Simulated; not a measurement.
Runs of the program on Ba2Tl5V3O12. The structure is tetragonal, space group P-4 (No. 81). The conventional cell has a = 6.545 Å, b = 6.545 Å, c = 13.575 Å, α = 90.00°, β = 90.00°, γ = 90.00°. Ba (site symmetry 2) is surrounded by 8 O at 2.82 to 2.88 Å. V (site symmetry -4) has 4 O at 1.73 Å as nearest neighbours. Around V (site symmetry -4) lie 4 O at 1.74 Å. V (site symmetry -4) has 4 O at 1.73 Å as nearest neighbours. Tl (site symmetry 2) is surrounded by 4 O at 2.65 to 2.67 Å. Tl (site symmetry 2) is surrounded by 4 O at 2.69 Å. Around Tl (site symmetry -4) lie 4 O at 3.29 Å and 4 Tl at 3.30 Å. Around O (site symmetry 1) lie 1 V at 1.73 Å. The cell was built by a generator and needn't be a form met in nature.

| task | level | potentials or basis | U | cell | k mesh | cutoff (eV) | smearing | hubbard projectors | double counting | gap on the mesh (eV) | pressure (GPa) | moment (μB) | relaxed volume (Å³/atom) | largest force (eV/Å) |
| --- | --- | --- | --- | --- | --- | --- | --- | --- | --- | --- | --- | --- | --- | --- |
| projected density of states | PBE+U | built-in PAW | V d U = 2 eV | as given | 4 × 4 × 2 | 420 | fermi-dirac 0.05 eV | ortho-atomic (the default) | fll (the default) | 0.96 | 0.1 | 0.00 | - | (d) |
| relaxation of cell and atoms | RPBE | built-in PAW | - | relaxed | 3 × 3 × 2 | 420 | fermi-dirac 0.05 eV | - | - | 0.63 | 0.0 | 0.00 | 30.28 | - |
| relaxation of cell and atoms | PBEsol+D3(BJ) | built-in PAW | - | relaxed | 3 × 3 × 2 | 420 | fermi-dirac 0.05 eV | - | - | 0.87 | 0.0 | 0.00 | (a) | - |
| single point | PBE | PseudoDojo standard (PBE files) | - | as given | 4 × 4 × 2 | 1143 | fermi-dirac 0.05 eV | - | - | 0.94 | -0.1 | 0.00 | - | 0.04 |
| projected density of states | PBE+U | built-in PAW | V d U = 6 eV | as given | 4 × 4 × 2 | 420 | fermi-dirac 0.05 eV | ortho-atomic (the default) | fll (the default) | 0.96 | 0.4 | 0.00 | - | 0.18 |
| projected density of states | PBE+U | built-in PAW | V d U = 4 eV | as given | 4 × 4 × 2 | 420 | fermi-dirac 0.05 eV | ortho-atomic (the default) | fll (the default) | 0.96 | 0.2 | 0.00 | - | 0.11 |
| Born charges and dielectric tensor | PBE | built-in PAW | - | as given | 3 × 3 × 2 | 420 | gaussian 0.01 eV | - | - | (b) | - | 0.00 | - | - |
| relaxation of cell and atoms | r2SCAN+D4 | built-in PAW | - | relaxed | 3 × 3 × 2 | 500 | fermi-dirac 0.05 eV | - | - | (c) | 0.0 | 0.00 | 20.76 | - |

Alike in all rows: spin collinear, ferromagnetic start.

Estimate the missing entries.

(a) 19.25; (b) 1.01; (c) 1.15; (d) 0.05.

Caveats: spin-orbit coupling is left out, which as a rule narrows the gap of such compounds by several tenths of an eV; the magnetic or orbital state may not be the lowest (some runs); odd divisions of the mesh miss points on the zone boundary, where band edges often lie, so the gap on the mesh can be too wide (some runs); the density of states is complete only up to the lowest level of the last band computed (some runs); the plane-wave basis is chosen anew once the cell has moved, so the energies of steps on either side of that aren't comparable (some runs); the PAW data sets come from PBE, with cores solved anew for the run's functional, which leaves a small shift of forces and pressure (some runs); the volume moved by over 15 % (some runs).

A k mesh can miss the band edges, and the runs leave out spin-orbit coupling on Ba, Tl.

Not every run made on this cell is shown here.

Run times: 8 timed runs behind this (inputs of 22 atoms) took 1.7 to 9.3 min of wall time each (median 4.3 min), on 8 threads of various Arm Neoverse and Intel Xeon processors. Of these: PBE single point, 3.9 min; RPBE cell relaxation, 4.8 min; PBEsol+D3(BJ) cell relaxation, 6.6 min; r2SCAN+D4 cell relaxation, 8.4 min. Launch command: `dft run input.yaml --threads 8 --pin off --max-ram 20480MiB --backend cpu --events-out ev --progress --plain --runs-dir out`. This isn't a like-for-like benchmark. The hosts were shared with other jobs. The program was a development build.
